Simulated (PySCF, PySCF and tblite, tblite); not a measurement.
# C6H3BrOS: a path driven as rotation about a bond, and NMR exchange

Aim: the barrier and rate of rotation about a bond in C6H3BrOS (`C=Cc1c(Br)c(=S)c1=O`), and what it does to NMR lines.

Programs: PySCF 2.14.0 with density-fitted response routines of our own, and tblite 0.8.0. All values are computed, except where a source is named. Atoms count from 0 throughout.

## Step 1: The starting structure

12 atoms, charge 0, multiplicity 1; geometry from: force field or distance geometry start.

Bonds of the start (Å): C0–C1 1.35, C0–H10 1.09, C0–H9 1.07, C1–C2 1.53, C1–H11 1.08, C2–C3 1.37, C2–C7 1.46, C3–Br4 1.89, C3–C5 1.46, C5–C7 1.47, C5–S6 1.61, C7–O8 1.21.

## Step 2: GFN2-xTB relaxation, start minimum

The job: settings as JSON, then the geometry in Å.

```
{"job": {"xc": "GFN2-xTB", "basis": "xTB", "kind": "relax"}, "charge": 0, "multiplicity": 1}
C      2.275300    -0.424700    -0.053800
C      1.306000     0.461900    -0.378100
C     -0.175600     0.234600    -0.092400
C     -1.348400     0.912800    -0.294600
Br    -1.818700     2.588100    -1.035300
C     -2.106300    -0.180500     0.317000
S     -3.640800    -0.520100     0.653400
C     -0.841300    -0.900800     0.532300
O     -0.583100    -1.979400     1.014600
H      3.304500    -0.209300    -0.267800
H      2.046200    -1.373500     0.426100
H      1.583200     1.390200    -0.847300
```

Command:

```
OMP_NUM_THREADS=1 python ens_run.py task.json out
```

One launch serves the whole session.

Output:

```text
step      E/eV     max force
  0    -697.79123    4.749
  1    -697.96700    2.863
  2    -698.03308    1.416
  3    -698.06640    0.700
  4    -698.08346    0.377
  5    -698.09990    0.366
  6    -698.10707    0.285
  7    -698.11862    0.302
  8    -698.12763    0.405
  9    -698.13495    0.264
 10    -698.13826    0.141
 11    -698.13947    0.094
 12    -698.13997    0.067
 13    -698.14038    0.069
 14    -698.14075    0.048
 15    -698.14100    0.043
 16    -698.14114    0.043
 17    -698.14125    0.036
 18    -698.14137    0.033
 19    -698.14149    0.030
 20    -698.14159    0.024
 21    -698.14168    0.031
 22    -698.14179    0.034
 23    -698.14189    0.032
 24    -698.14197    0.025
 25    -698.14205    0.035
 26    -698.14218    0.039
 27    -698.14233    0.040
 28    -698.14246    0.034
 29    -698.14253    0.026
 30    -698.14256    0.019
 31    -698.14260    0.019
 32    -698.14263    0.015
 33    -698.14264    0.012
 34    -698.14266    0.012
 35    -698.14267    0.012
 36    -698.14269    0.017
 37    -698.14272    0.016
 38    -698.14273    0.009
 39    -698.14273    0.003
```

Relaxing gained 0.351 eV and moved the atoms by 0.08 Å on average (rms).

## Step 3: Relaxed scan, rotation

The job: settings as JSON, then the geometry in Å.

```
{"job": {"xc": "GFN2-xTB", "basis": "xTB", "coordinate": [["t", [3, 2, 1, 0], 0.25], ["t", [3, 2, 1, 11], 0.25], ["t", [7, 2, 1, 0], 0.25], ["t", [7, 2, 1, 11], 0.25]], "kind": "drive"}, "charge": 0, "multiplicity": 1}
C      2.242411    -0.392946    -0.064810
C      1.265389     0.468608    -0.368662
C     -0.099386     0.192538    -0.082646
C     -1.295982     0.859916    -0.269113
Br    -1.713091     2.502801    -1.011993
C     -2.120499    -0.184340     0.323576
S     -3.695612    -0.390697     0.597668
C     -0.827807    -0.954745     0.549452
O     -0.527225    -2.007452     1.021219
H      3.273376    -0.177427    -0.284570
H      2.023675    -1.333867     0.411907
H      1.475951     1.416925    -0.848055
```

Output:

```text
point  coordinate     E/eV
  0     14.600     -698.12175
  1     29.400     -698.06495
  2     44.300     -697.98831
  3     59.400     -697.91153
  4     74.700     -697.85714
  5     90.000     -697.84125
  6    105.400     -697.86753
  7    120.600     -697.92619
  8    135.600     -697.99529
  9    150.500     -698.05596
 10    165.200     -698.09296
 11    180.000     -698.10736
```

The highest point is number 5, 6.5 kcal/mol above the first.

## Step 4: Nudged elastic band, leg 1

Changed since step 3:

```diff
@@ -1,2 +1,2 @@
-{"job": {"xc": "GFN2-xTB", "basis": "xTB", "coordinate": [["t", [3, 2, 1, 0], 0.25], ["t", [3, 2, 1, 11], 0.25], ["t", [7, 2, 1, 0], 0.25], ["t", [7, 2, 1, 11], 0.25]], "kind": "drive"}, "charge": 0, "multiplicity": 1}
+{"job": {"xc": "GFN2-xTB", "basis": "xTB", "kind": "neb"}, "charge": 0, "multiplicity": 1}
 C      2.242411    -0.392946    -0.064810
```

Output:

```text
image   E - E0 / eV
  0       0.0000
  1       0.0843
  2       0.2364
  3       0.3010
  4       0.2098
  5       0.0761
  6       0.0344
```

The highest point is number 3, 6.9 kcal/mol above the first.

## Step 5: Saddle search, leg 1

The job: settings as JSON, then the geometry in Å.

```
{"job": {"xc": "GFN2-xTB", "basis": "xTB", "kind": "saddle"}, "charge": 0, "multiplicity": 1}
C      2.182372    -0.269240    -0.627644
C      1.337866     0.407701     0.133147
C     -0.087647     0.165154     0.199178
C     -1.205281     0.616478    -0.456250
Br    -1.446171     1.819185    -1.845025
C     -2.151208    -0.189671     0.323042
S     -3.741450    -0.415721     0.335238
C     -0.935942    -0.713715     1.075455
O     -0.734282    -1.487433     1.956369
H      3.236637    -0.056662    -0.616075
H      1.853068    -1.059200    -1.281711
H      1.692038     1.183123     0.804276
```

Output:

```text
step      E/eV     max force
  0    -697.84171   0.0270
  1    -697.84131   0.0595
  2    -697.84156   0.0150
  3    -697.84138   0.0260
  4    -697.84140   0.0020
lowest wavenumbers (cm-1): -125.8 42.6 100.6 115.3 135.7 224.3
```

Point group C1; 1 imaginary mode, 126i cm⁻¹, carried by C0, H10, H11, C1. Steps downhill from it reached both ends.

## Step 6: Shieldings, start: PBE0/pcSseg-1

The job: settings as JSON, then the geometry in Å.

```
{"job": {"kind": "nmr", "xc": "PBE0", "basis": "pcSseg-1", "pop": false}, "charge": 0, "multiplicity": 1}
C      2.242411    -0.392946    -0.064810
C      1.265389     0.468608    -0.368662
C     -0.099386     0.192538    -0.082646
C     -1.295982     0.859916    -0.269113
Br    -1.713091     2.502801    -1.011993
C     -2.120499    -0.184340     0.323576
S     -3.695612    -0.390697     0.597668
C     -0.827807    -0.954745     0.549452
O     -0.527225    -2.007452     1.021219
H      3.273376    -0.177427    -0.284570
H      2.023675    -1.333867     0.411907
H      1.475951     1.416925    -0.848055
```

Output:

```text
coarse grid: 57328 points
cycle   1  E = -3276.6328161906  dE =  6.033e-01  |g| = 1.110e+00  |ddm| = 4.327e+00
cycle   2  E = -3275.6113468805  dE =  1.021e+00  |g| = 2.364e+00  |ddm| = 4.345e+00
cycle   3  E = -3276.7830146537  dE = -1.172e+00  |g| = 3.911e-01  |ddm| = 3.682e+00
cycle   4  E = -3276.8084343617  dE = -2.542e-02  |g| = 1.662e-01  |ddm| = 5.214e-01
cycle   5  E = -3276.8137192057  dE = -5.285e-03  |g| = 7.231e-02  |ddm| = 2.552e-01
cycle   6  E = -3276.8149639703  dE = -1.245e-03  |g| = 1.361e-02  |ddm| = 9.452e-02
cycle   7  E = -3276.8150038457  dE = -3.988e-05  |g| = 4.563e-03  |ddm| = 2.211e-02
cycle   8  E = -3276.8150083866  dE = -4.541e-06  |g| = 2.192e-03  |ddm| = 6.890e-03
final grid: 119392 points
cycle   9  E = -3276.8150636309  dE =  4.175e-06  |g| = 4.622e-03  |ddm| = 7.846e-03
cycle  10  E = -3276.8150424876  dE =  2.114e-05  |g| = 1.018e-02  |ddm| = 1.563e-02
cycle  11  E = -3276.8150689352  dE = -2.645e-05  |g| = 9.327e-04  |ddm| = 1.118e-02
cycle  12  E = -3276.8150691644  dE = -2.292e-07  |g| = 1.160e-04  |ddm| = 1.047e-03
cycle  13  E = -3276.8150691672  dE = -2.735e-09  |g| = 1.992e-05  |ddm| = 1.476e-04
cycle  14  E = -3276.8150691672  dE = -8.640e-11  |g| = 1.464e-05  |ddm| = 3.779e-05
converged SCF energy = -3276.8150691672

GIAO shielding tensors (ppm)
atom      isotropic    diamagn.    paramagn.     s11        s22        s33       span
  0 C       44.049     255.291    -211.242    -63.484     23.619    172.013    235.498
  1 C       55.659     251.525    -195.866    -58.959     59.924    166.012    224.971
  2 C      -27.670     257.695    -285.365   -158.071    -36.264    111.325    269.395
  3 C      -12.567     251.543    -264.109   -105.058    -38.840    106.198    211.256
  4 Br    2049.359    3122.020   -1072.661   1358.167   2307.354   2482.555   1124.388
  5 C      -63.313     262.791    -326.104   -189.528    -74.684     74.275    263.803
  6 S     -469.029    1055.309   -1524.339  -2060.798   -137.234    790.944   2851.742
  7 C        0.155     243.607    -243.453    -76.409      4.759     72.114    148.522
  8 O     -228.462     398.987    -627.449   -767.320   -269.288    351.223   1118.543
  9 H       25.199      28.111      -2.911     22.634     24.683     28.280      5.646
 10 H       24.314      31.438      -7.123     22.209     22.528     28.206      5.997
 11 H       24.298      29.935      -5.637     21.463     21.864     29.567      8.104
```

It took 51 s on 1 thread of Arm Neoverse N1, shared host; peak memory 0.84 GiB.

Key values: HOMO -6.73 eV, LUMO -3.35 eV; dipole 4.75 D.

## Step 7: Shieldings, saddle of leg 1: PBE0/pcSseg-1

The job: settings as JSON, then the geometry in Å.

```
{"job": {"kind": "nmr", "xc": "PBE0", "basis": "pcSseg-1", "pop": false}, "charge": 0, "multiplicity": 1}
C      2.183328    -0.282367    -0.612994
C      1.338440     0.419088     0.124881
C     -0.084863     0.163680     0.202181
C     -1.203480     0.624795    -0.444257
Br    -1.451701     1.850382    -1.810262
C     -2.148353    -0.196523     0.318183
S     -3.739600    -0.416716     0.322048
C     -0.932994    -0.729851     1.064919
O     -0.735046    -1.508284     1.942371
H      3.235495    -0.060595    -0.623577
H      1.852642    -1.098688    -1.232882
H      1.686132     1.235079     0.749390
```

Output:

```text
coarse grid: 57328 points
cycle   1  E = -3276.6112946490  dE =  6.121e-01  |g| = 1.125e+00  |ddm| = 4.286e+00
cycle   2  E = -3275.5262784525  dE =  1.085e+00  |g| = 2.429e+00  |ddm| = 4.537e+00
cycle   3  E = -3276.7710835636  dE = -1.245e+00  |g| = 3.862e-01  |ddm| = 3.845e+00
cycle   4  E = -3276.7948650195  dE = -2.378e-02  |g| = 1.663e-01  |ddm| = 5.107e-01
cycle   5  E = -3276.7999514984  dE = -5.086e-03  |g| = 8.224e-02  |ddm| = 2.838e-01
cycle   6  E = -3276.8017150205  dE = -1.764e-03  |g| = 1.391e-02  |ddm| = 1.111e-01
cycle   7  E = -3276.8017505645  dE = -3.554e-05  |g| = 6.150e-03  |ddm| = 1.768e-02
cycle   8  E = -3276.8017590922  dE = -8.528e-06  |g| = 2.151e-03  |ddm| = 7.045e-03
final grid: 119392 points
cycle   9  E = -3276.8017903551  dE =  3.342e-06  |g| = 4.531e-03  |ddm| = 7.960e-03
cycle  10  E = -3276.8017711554  dE =  1.920e-05  |g| = 1.033e-02  |ddm| = 1.464e-02
cycle  11  E = -3276.8017945893  dE = -2.343e-05  |g| = 9.493e-04  |ddm| = 1.065e-02
cycle  12  E = -3276.8017948273  dE = -2.380e-07  |g| = 1.333e-04  |ddm| = 1.171e-03
cycle  13  E = -3276.8017948311  dE = -3.844e-09  |g| = 2.137e-05  |ddm| = 1.448e-04
cycle  14  E = -3276.8017948312  dE = -9.004e-11  |g| = 1.710e-05  |ddm| = 4.462e-05
converged SCF energy = -3276.8017948312

GIAO shielding tensors (ppm)
atom      isotropic    diamagn.    paramagn.     s11        s22        s33       span
  0 C       59.778     252.893    -193.115    -42.411     49.825    171.921    214.332
  1 C       54.499     254.080    -199.581    -60.837     70.878    153.457    214.295
  2 C      -42.685     256.288    -298.972   -179.720    -47.736     99.403    279.123
  3 C      -17.846     252.738    -270.584   -119.110    -41.114    106.686    225.796
  4 Br    2030.629    3121.734   -1091.105   1352.948   2268.554   2470.386   1117.437
  5 C      -67.157     262.998    -330.155   -192.620    -82.106     73.256    265.876
  6 S     -453.448    1055.316   -1508.764  -2009.492   -138.274    787.423   2796.915
  7 C        1.949     245.307    -243.357    -76.895     14.715     68.028    144.923
  8 O     -227.721     397.655    -625.376   -757.094   -271.148    345.078   1102.172
  9 H       25.802      28.056      -2.255     23.072     25.602     28.731      5.659
 10 H       26.167      30.880      -4.713     22.699     25.837     29.964      7.265
 11 H       24.540      28.873      -4.333     22.742     24.865     26.013      3.271
```

Wall time 51 s (1 thread of Arm Neoverse N1, shared host); peak memory 0.85 GiB.

Key values: HOMO -6.82 eV, LUMO -3.08 eV; dipole 4.32 D.

## Step 8: Shieldings, end: PBE0/pcSseg-1

The job: settings as JSON, then the geometry in Å.

```
{"job": {"kind": "nmr", "xc": "PBE0", "basis": "pcSseg-1", "pop": false}, "charge": 0, "multiplicity": 1}
C      2.115288     0.247941    -0.822226
C      1.377156    -0.074005     0.245589
C     -0.045985    -0.082700     0.271403
C     -1.090404     0.183025    -0.597221
Br    -1.188610     0.726222    -2.363915
C     -2.140344    -0.114470     0.367073
S     -3.752338    -0.110773     0.345742
C     -1.024554    -0.416551     1.356298
O     -0.953869    -0.765195     2.493383
H      3.190370     0.235446    -0.779128
H      1.672227     0.530235    -1.762070
H      1.846107    -0.355425     1.179534
```

Output:

```text
coarse grid: 57328 points
cycle   1  E = -3276.6275835060  dE =  6.076e-01  |g| = 1.113e+00  |ddm| = 4.335e+00
cycle   2  E = -3275.5914184831  dE =  1.036e+00  |g| = 2.377e+00  |ddm| = 4.692e+00
cycle   3  E = -3276.7810287915  dE = -1.190e+00  |g| = 3.893e-01  |ddm| = 3.971e+00
cycle   4  E = -3276.8057535930  dE = -2.472e-02  |g| = 1.644e-01  |ddm| = 5.196e-01
cycle   5  E = -3276.8106874819  dE = -4.934e-03  |g| = 7.589e-02  |ddm| = 2.681e-01
cycle   6  E = -3276.8121420292  dE = -1.455e-03  |g| = 1.415e-02  |ddm| = 1.057e-01
cycle   7  E = -3276.8121833193  dE = -4.129e-05  |g| = 5.296e-03  |ddm| = 2.190e-02
cycle   8  E = -3276.8121896234  dE = -6.304e-06  |g| = 2.174e-03  |ddm| = 7.220e-03
final grid: 119392 points
cycle   9  E = -3276.8122142216  dE =  3.560e-06  |g| = 4.530e-03  |ddm| = 7.984e-03
cycle  10  E = -3276.8121953480  dE =  1.887e-05  |g| = 1.006e-02  |ddm| = 1.522e-02
cycle  11  E = -3276.8122187362  dE = -2.339e-05  |g| = 9.683e-04  |ddm| = 1.099e-02
cycle  12  E = -3276.8122189823  dE = -2.461e-07  |g| = 1.239e-04  |ddm| = 1.162e-03
cycle  13  E = -3276.8122189856  dE = -3.236e-09  |g| = 1.958e-05  |ddm| = 1.503e-04
cycle  14  E = -3276.8122189856  dE = -7.458e-11  |g| = 1.530e-05  |ddm| = 4.061e-05
converged SCF energy = -3276.8122189856

GIAO shielding tensors (ppm)
atom      isotropic    diamagn.    paramagn.     s11        s22        s33       span
  0 C       43.825     255.388    -211.563    -62.414     21.842    172.046    234.460
  1 C       56.483     251.371    -194.888    -58.733     57.337    170.845    229.579
  2 C      -27.442     255.555    -282.998   -160.594    -33.812    112.078    272.672
  3 C      -12.437     249.203    -261.640   -108.769    -38.674    110.131    218.899
  4 Br    2001.785    3122.817   -1121.033   1358.293   2254.813   2392.249   1033.957
  5 C      -64.897     263.423    -328.320   -190.742    -77.912     73.963    264.705
  6 S     -478.465    1055.291   -1533.756  -2087.132   -142.528    794.267   2881.400
  7 C        1.594     245.665    -244.071    -76.487      7.915     73.353    149.840
  8 O     -226.618     397.507    -624.125   -764.763   -274.571    359.480   1124.243
  9 H       25.103      28.021      -2.918     23.456     24.314     27.539      4.083
 10 H       24.367      31.497      -7.130     21.497     22.035     29.569      8.072
 11 H       24.184      30.018      -5.835     22.028     23.065     27.458      5.430
```

It took 51 s on 1 thread of Arm Neoverse N1, shared host; peak memory 0.85 GiB.

Key values: HOMO -6.74 eV, LUMO -3.43 eV; dipole 5.19 D.

## Step 9: Barriers, rates and exchange

The job: settings as JSON, then the geometry in Å.

```
{"job": {"smiles": "C=Cc1c(Br)c(=S)c1=O", "charge": 0, "mult": 1, "motion": "rotation", "what": "aryl carbonyl or vinyl", "atoms": [2, 1], "drives": [{"terms": [["t", [3, 2, 1, 0], 0.25], ["t", [3, 2, 1, 11], 0.25], ["t", [7, 2, 1, 0], 0.25], ["t", [7, 2, 1, 11], 0.25]], "by": 180, "n": 12}], "study": "path", "level": {"kind": "nmr", "xc": "PBE0", "basis": "pcSseg-1"}, "fields": [90, 360, 800], "first": 0, "seed": 150, "kind": "path"}, "charge": 0, "multiplicity": 1}
C      2.242411    -0.392946    -0.064810
C      1.265389     0.468608    -0.368662
C     -0.099386     0.192538    -0.082646
C     -1.295982     0.859916    -0.269113
Br    -1.713091     2.502801    -1.011993
C     -2.120499    -0.184340     0.323576
S     -3.695612    -0.390697     0.597668
C     -0.827807    -0.954745     0.549452
O     -0.527225    -2.007452     1.021219
H      3.273376    -0.177427    -0.284570
H      2.023675    -1.333867     0.411907
H      1.475951     1.416925    -0.848055
```

Output:

```text
stationary points (kcal/mol above the start)
  n  kind          group   xTB      DFT    lowest mode
  0  minimum      Cs       0.00     0.00      46.7
  1  saddle       C1       6.95     8.40    -125.8
  2  minimum      Cs       0.79     1.65      39.4

GFN2-xTB energies: T/K, barrier G, reaction G (kcal/mol), k forward, k back (1/s)
 150.00     6.67     0.81    1.2e+03    1.8e+04
 200.00     6.74     0.80   3.61e+05   2.73e+06
 250.00     6.83     0.80   1.12e+07   5.64e+07
 298.15     6.92     0.80   1.05e+08   4.02e+08
 350.00     7.04     0.79   5.87e+08   1.84e+09
 400.00     7.16     0.79   2.04e+09   5.49e+09
 500.00     7.43     0.78   1.18e+10   2.57e+10

PBE0/pcSseg-1 + D3(BJ) energies: T/K, barrier G, reaction G (kcal/mol), k forward, k back (1/s)
 150.00     8.12     1.66       9.26    2.4e+03
 200.00     8.19     1.66   9.36e+03   6.03e+05
 250.00     8.28     1.65   6.06e+05   1.68e+07
 298.15     8.37     1.65   9.04e+06   1.46e+08
 350.00     8.49     1.64   7.29e+07   7.74e+08
 400.00     8.61     1.64   3.29e+08   2.58e+09
 500.00     8.88     1.63   2.73e+09    1.4e+10
```

Barriers by level (kcal/mol; entropies in cal/(mol K)). Zero-point and thermal terms come from xTB in every row. ΔG‡ leaves symmetry out; the rate counts equivalent paths (a factor of 2); effective ΔG‡, where given, is the barrier that would give that rate by Eyring's equation alone:

| level | ΔE‡ | with zero-point | ΔH‡ | ΔS‡ | ΔG‡ (298 K) | ΔE of reaction | k at 298 K (1/s) | effective ΔG‡ |
| --- | --- | --- | --- | --- | --- | --- | --- | --- |
| GFN2-xTB | 6.95 | 6.57 | 6.20 | -2.4 | 6.92 | 0.79 | 1e+08 | 6.51 |
| PBE0/pcSseg-1 + D3(BJ) | 8.40 | 8.02 | 7.65 | -2.4 | 8.37 | 1.65 | 9e+06 | 7.96 |

Sites that the driver pairs across this motion, and where their lines would merge (no couplings; faster rotations or exchange between molecules can average them sooner):

| nucleus | sites: shielding (ppm) | proton frequency (MHz) | spread (Hz) | coalescence (K) | lines at 298 K |
| --- | --- | --- | --- | --- | --- |
| 13C | C5: -63.3; C5 (end): -64.9 | 800 | 319 | not given | – |
| 13C | C7: 0.2; C7 (end): 1.6 | 800 | 290 | not given | – |
| 17O | O8: -228.5; O8 (end): -226.6 | 800 | 200 | not given | – |
| 13C | C1: 55.7; C1 (end): 56.5 | 800 | 166 | not given | – |
| 1H | H11: 24.30; H11 (end): 24.18 | 800 | 91 | not given | – |
| 1H | H9: 25.20; H9 (end): 25.10 | 800 | 77 | not given | – |
| 1H | H10: 24.31; H10 (end): 24.37 | 800 | 42 | not given | – |

A dash: the driver gave no coalescence for this row (it judged the minor form too scarce).

Rows that set an atom against itself at the end compare its shielding in the two forms.

Lines of quadrupolar nuclei are broad, so their coalescence could hardly be seen.

## Step 10: Nudged elastic band

The job: settings as JSON, then the geometry in Å.

```
{"job": {"spring": 200, "steps": 30, "start": "idpp", "xc": "GFN2-xTB", "basis": "xTB", "kind": "neb"}, "charge": 0, "multiplicity": 1}
C      2.242411    -0.392946    -0.064810
C      1.265389     0.468608    -0.368662
C     -0.099386     0.192538    -0.082646
C     -1.295982     0.859916    -0.269113
Br    -1.713091     2.502801    -1.011993
C     -2.120499    -0.184340     0.323576
S     -3.695612    -0.390697     0.597668
C     -0.827807    -0.954745     0.549452
O     -0.527225    -2.007452     1.021219
H      3.273376    -0.177427    -0.284570
H      2.023675    -1.333867     0.411907
H      1.475951     1.416925    -0.848055
```

Output:

```text
image   E - E0 / eV
  0       0.0000
  1       0.2199
  2       0.5956
  3       0.7417
  4       0.6204
  5       0.2743
  6       0.0344
```

This input is unsound on purpose: springs far too stiff.

The run did not converge, so its numbers are no properties of the molecule.

## Step 11: Summary of results

| quantity | value |
| --- | --- |
| barrier (PBE0/pcSseg-1 + D3(BJ)) | ΔE‡ 8.4, ΔG‡(298 K) 8.4 kcal/mol |
| barrier (GFN2-xTB) | ΔE‡ 7.0 kcal/mol |
| rate at 298 K | 9e+06 s⁻¹ |
| end of the path | 1.6 kcal/mol from the start |
| stages that failed or stayed incomplete | 1 |

**Reading.** DFT puts the top 8.4 kcal/mol above the start (xTB: 7.0); the rate from the DFT barrier is 9e+06 s⁻¹ at 298 K. An error of 1.4 kcal/mol changes that rate tenfold.
